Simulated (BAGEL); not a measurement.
# C2H5FSi (SMILES FC=C[SiH3]) at HF/STO-3G (density fitting with qzvpp-jkfit)

What is the vertical singlet–triplet gap of C2H5FSi at HF/STO-3G (density fitting with qzvpp-jkfit)? 

Program for the calculation: BAGEL 1.2.2.

**1. The system as given**

C2H5FSi has 9 atoms, charge 0, and is taken as a singlet. As SMILES, `FC=C[SiH3]`. The coordinates come from a PBE0-D4/def2-TZVP relaxation.

Bond lengths: F1–C2 1.336 Å, C2–C3 1.322 Å, C3–Si4 1.852 Å, C2–H5 1.086 Å, C3–H6 1.087 Å, Si4–H7 1.487 Å, Si4–H8 1.487 Å, Si4–H9 1.487 Å. Some angles: F1–C2–C3 122.8°, C2–C3–Si4 121.1°, F1–C2–H5 111.4°, C3–C2–H5 125.9°, C2–C3–H6 117.6°, Si4–C3–H6 121.3°, C3–Si4–H7 110.8°, C3–Si4–H8 110.8°, C3–Si4–H9 108.6°, H7–Si4–H8 107.9°.

**2. A single-point energy at HF/STO-3G (density fitting with qzvpp-jkfit)**

The input, input.json:

```json
{ "bagel" : [

{
  "title" : "molecule",
  "basis" : "sto-3g",
  "df_basis" : "qzvpp-jkfit",
  "angstrom" : "true",
  "geometry" : [
    { "atom" : "F", "xyz" : [   -1.259900,    2.360900,    0.506400 ] },
    { "atom" : "C", "xyz" : [   -0.578300,    1.355000,   -0.048000 ] },
    { "atom" : "C", "xyz" : [   -0.336700,    0.219900,    0.584900 ] },
    { "atom" : "Si", "xyz" : [    0.614100,   -1.145000,   -0.228900 ] },
    { "atom" : "H", "xyz" : [   -0.264200,    1.599600,   -1.058100 ] },
    { "atom" : "H", "xyz" : [   -0.716100,    0.118100,    1.598600 ] },
    { "atom" : "H", "xyz" : [    1.843700,   -1.465600,    0.542800 ] },
    { "atom" : "H", "xyz" : [   -0.206700,   -2.381600,   -0.316300 ] },
    { "atom" : "H", "xyz" : [    0.992500,   -0.707600,   -1.598500 ] }
  ]
},
{ "title" : "hf" },
{ "title" : "print", "file" : "orbitals.molden", "orbitals" : "true" }

]}
```

The run is started by

```sh
$ BAGEL_NUM_THREADS=1 BAGEL input.json > input.out
```

Log:

```text
* using 1 threads per process

  ===============================================================
  ===============================================================

  *** Geometry ***

  { "atom" : "F", "xyz" : [     -2.380866,      4.461454,      0.956957 ] },
  { "atom" : "C", "xyz" : [     -1.092829,      2.560579,     -0.090707 ] },
  { "atom" : "C", "xyz" : [     -0.636271,      0.415551,      1.105301 ] },
  { "atom" : "Si", "xyz" : [      1.160481,     -2.163736,     -0.432558 ] },
  { "atom" : "H", "xyz" : [     -0.499266,      3.022806,     -1.999519 ] },
  { "atom" : "H", "xyz" : [     -1.353233,      0.223177,      3.020916 ] },
  { "atom" : "H", "xyz" : [      3.484088,     -2.769583,      1.025743 ] },
  { "atom" : "H", "xyz" : [     -0.390606,     -4.500572,     -0.597720 ] },
  { "atom" : "H", "xyz" : [      1.875553,     -1.337170,     -3.020727 ] },

  Number of auxiliary basis functions:      445

  Since a DF basis is specified, we compute 2- and 3-index integrals:
    o Being stored without compression. Storage requirement is 0.003 GB

  Number of basis functions:       29
  Number of electrons      :       40

    * METHOD: MOLECULE                             0.14

  *** RHF ***

  === Nuclear Repulsion ===
   148.9502593729

      * DIIS with orbital gradients will be used.

  === RHF iteration (sto-3g) ===
      0       -461.25666724          0.01408818           0.01
      1       -461.31256585          0.00434591           0.01
      2       -461.31726537          0.00120445           0.01
      3       -461.31785924          0.00044039           0.01
      4       -461.31792745          0.00010901           0.01
      5       -461.31793514          0.00001756           0.01
      6       -461.31793534          0.00000431           0.01
      7       -461.31793535          0.00000157           0.01
      8       -461.31793535          0.00000024           0.01
      9       -461.31793535          0.00000010           0.01
     10       -461.31793535          0.00000003           0.01
     11       -461.31793535          0.00000001           0.01
    * SCF iteration converged.

    * Permanent dipole moment:
           (   -0.187376,     0.261299,     0.168302) a.u.

    * METHOD: HF                                   0.24

    * METHOD: PRINT                                0.00

  ===============================================================
```

Run time: 0.54 s. Hardware: 1 thread of Arm Neoverse V1, shared host.

**3. The triplet**

The input, hf.json:

```json
{ "bagel": [

{
  "title": "molecule",
  "basis": "sto-3g",
  "df_basis": "qzvpp-jkfit",
  "angstrom": true,
  "geometry": [
    { "atom": "F", "xyz": [   -1.259900,    2.360900,    0.506400 ] },
    { "atom": "C", "xyz": [   -0.578300,    1.355000,   -0.048000 ] },
    { "atom": "C", "xyz": [   -0.336700,    0.219900,    0.584900 ] },
    { "atom": "Si", "xyz": [    0.614100,   -1.145000,   -0.228900 ] },
    { "atom": "H", "xyz": [   -0.264200,    1.599600,   -1.058100 ] },
    { "atom": "H", "xyz": [   -0.716100,    0.118100,    1.598600 ] },
    { "atom": "H", "xyz": [    1.843700,   -1.465600,    0.542800 ] },
    { "atom": "H", "xyz": [   -0.206700,   -2.381600,   -0.316300 ] },
    { "atom": "H", "xyz": [    0.992500,   -0.707600,   -1.598500 ] }
  ]
},
{ "title": "uhf", "nopen": 2 },
{ "title": "print", "file": "orbitals.molden", "orbitals": true }

]}
```

The run is started by

```sh
$ BAGEL_NUM_THREADS=1 BAGEL hf.json > hf.out
```

Log:

```text
* using 1 threads per process

  ===============================================================
  ===============================================================

  *** Geometry ***

  { "atom" : "F", "xyz" : [     -2.380866,      4.461454,      0.956957 ] },
  { "atom" : "C", "xyz" : [     -1.092829,      2.560579,     -0.090707 ] },
  { "atom" : "C", "xyz" : [     -0.636271,      0.415551,      1.105301 ] },
  { "atom" : "Si", "xyz" : [      1.160481,     -2.163736,     -0.432558 ] },
  { "atom" : "H", "xyz" : [     -0.499266,      3.022806,     -1.999519 ] },
  { "atom" : "H", "xyz" : [     -1.353233,      0.223177,      3.020916 ] },
  { "atom" : "H", "xyz" : [      3.484088,     -2.769583,      1.025743 ] },
  { "atom" : "H", "xyz" : [     -0.390606,     -4.500572,     -0.597720 ] },
  { "atom" : "H", "xyz" : [      1.875553,     -1.337170,     -3.020727 ] },

  Number of auxiliary basis functions:      445

  Since a DF basis is specified, we compute 2- and 3-index integrals:
    o Being stored without compression. Storage requirement is 0.003 GB

  Number of basis functions:       29
  Number of electrons      :       40

    * METHOD: MOLECULE                             0.14

  *** Open-shell HF ***

  === Nuclear Repulsion ===
   148.9502593729

      * DIIS with orbital gradients will be used.

  === UHF iteration (sto-3g) ===
      0       -461.11836909          0.02329801           0.03
      1       -461.17589176          0.00606518           0.03
      2       -461.18147412          0.00218103           0.03
      3       -461.18256506          0.00102250           0.03
      4       -461.18308993          0.00048892           0.03
      5       -461.18323167          0.00005434           0.03
      6       -461.18323377          0.00001074           0.03
      7       -461.18323424          0.00000246           0.03
      8       -461.18323437          0.00000088           0.03
      9       -461.18323443          0.00000040           0.03
     10       -461.18323445          0.00000009           0.03
     11       -461.18323445          0.00000002           0.03
     12       -461.18323445          0.00000001           0.03
    * SCF iteration converged.

    * S^2 (UHF) is 2.0223

    * Permanent dipole moment:
           (   -0.186289,     0.340431,     0.081475) a.u.

    * METHOD: UHF                                  0.44

    * METHOD: PRINT                                0.00

  ===============================================================
```

Wall time 0.74 s (1 thread of Arm Neoverse V1, shared host).

**4. Summary of results**

At HF/STO-3G (density fitting with qzvpp-jkfit):

| quantity | value |
| --- | --- |
| singlet: total energy | -461.31794 Eh |
| singlet: dipole moment | 0.92 D |
| singlet: HOMO energy | -7.99 eV |
| singlet: LUMO energy | 8.47 eV |
| singlet: HOMO–LUMO gap | 16.46 eV |
| triplet: total energy | -461.18323 Eh |
| triplet: dipole moment | 1.01 D |
| triplet: ⟨S²⟩ | 2.022 |
| vertical energy of the triplet above the singlet | 3.665 eV |

At this shape the triplet lies 3.67 eV (354 kJ/mol) above the singlet. In a minimal basis such a difference can be off by several eV, whatever the method.
